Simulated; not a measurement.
# SrTiO3: the cost of one run

Program: an electronic-structure code. Level of theory: DFT PBE, PAW, plane waves, scalar-relativistic. These are calculated values, not measurements.

## Step 1: Starting point

The structure is tetragonal, space group I4/mcm (No. 140). Conventional cell: a = 5.511 Å, b = 5.511 Å, c = 7.796 Å, α = 90.00°, β = 90.00°, γ = 90.00°. Sr (site symmetry -42m) has 12 O at 2.73 to 2.78 Å as nearest neighbours. O (site symmetry 422) has 2 Ti at 1.95 Å and 4 Sr at 2.76 Å as nearest neighbours. Ti (site symmetry 4/m) is surrounded by 6 O at 1.95 Å. Around O (site symmetry m2m) lie 2 Ti at 1.95 Å and 4 Sr at 2.73 to 2.78 Å.

Structure file:

```xyz
10
Lattice="-2.7555 2.7555 3.8980 2.7555 -2.7555 3.8980 2.7555 2.7555 -3.8980" Properties=species:S:1:pos:R:3 pbc="T T T"
Sr    0.0000    2.7555    1.9490
Sr    2.7555    0.0000    1.9490
O     0.0000    0.0000    1.9490
O     0.0000    0.0000    5.8470
Ti    0.0000    0.0000    0.0000
Ti    0.0000    0.0000    3.8980
O     1.3507    4.1062    0.0000
O     1.4048    1.3507    0.0000
O     1.4048   -1.3507    3.8980
O     1.3507    1.4048    3.8980
```

Labels such as O10 number the atoms in the order of the input file.

Changes shown after the default run: MSR1 mixing, preconditioner LDOS; Fermi–Dirac width 0.001 eV, no switch to direct minimisation; Anderson, β 1.0, history 8, no preconditioner; iteration limit 15; Broyden, β 0.5, preconditioner LDOS; Anderson, β 0.2, history 8, no preconditioner; one k-point (Gamma), no switch to direct minimisation.

The search for lower states is off throughout, and inputs that name a mixer don't switch to direct minimisation unless they say so. Spin polarisation is off.

## Step 2: Default SCF settings

input.yaml

```yaml
crystal:
  lattice:
    - [-2.7555, 2.7555, 3.898]
    - [2.7555, -2.7555, 3.898]
    - [2.7555, 2.7555, -3.898]
  atoms:
    - { symbol: Sr, position: [0.75, 0.25, 0.5] }
    - { symbol: Sr, position: [0.25, 0.75, 0.5] }
    - { symbol: O, position: [0.25, 0.25, 0.0] }
    - { symbol: O, position: [0.75, 0.75, 0.0] }
    - { symbol: Ti, position: [0.0, 0.0, 0.0] }
    - { symbol: Ti, position: [0.5, 0.5, 0.0] }
    - { symbol: O, position: [0.7451, 0.2451, 0.9902] }
    - { symbol: O, position: [0.2451, 0.2549, 0.5] }
    - { symbol: O, position: [0.2549, 0.7549, 0.0098] }
    - { symbol: O, position: [0.7549, 0.7451, 0.5] }
hamiltonian:
  xc: pbe
  pseudopotentials: { kind: paw }
basis:
  ecutwfc: 420
kpoints:
  mp_grid: { grid: [4, 4, 5] }
scf:
  occupations: { method: gaussian, width: 0.02 }
  lower_state_search: "off"
output:
  forces: true
  stress: true
```

The run is started by

```
> dft run input.yaml --threads 2 --pin off --max-ram 5120MiB --backend cpu --events-out ev --progress --plain --runs-dir out
```

Q: Estimate wall time and peak memory on 2 threads of Intel Xeon Platinum 8175M at 2.50GHz (Skylake/Cascade Lake), shared host.

About 4 s, with a peak of 0.54 GiB.
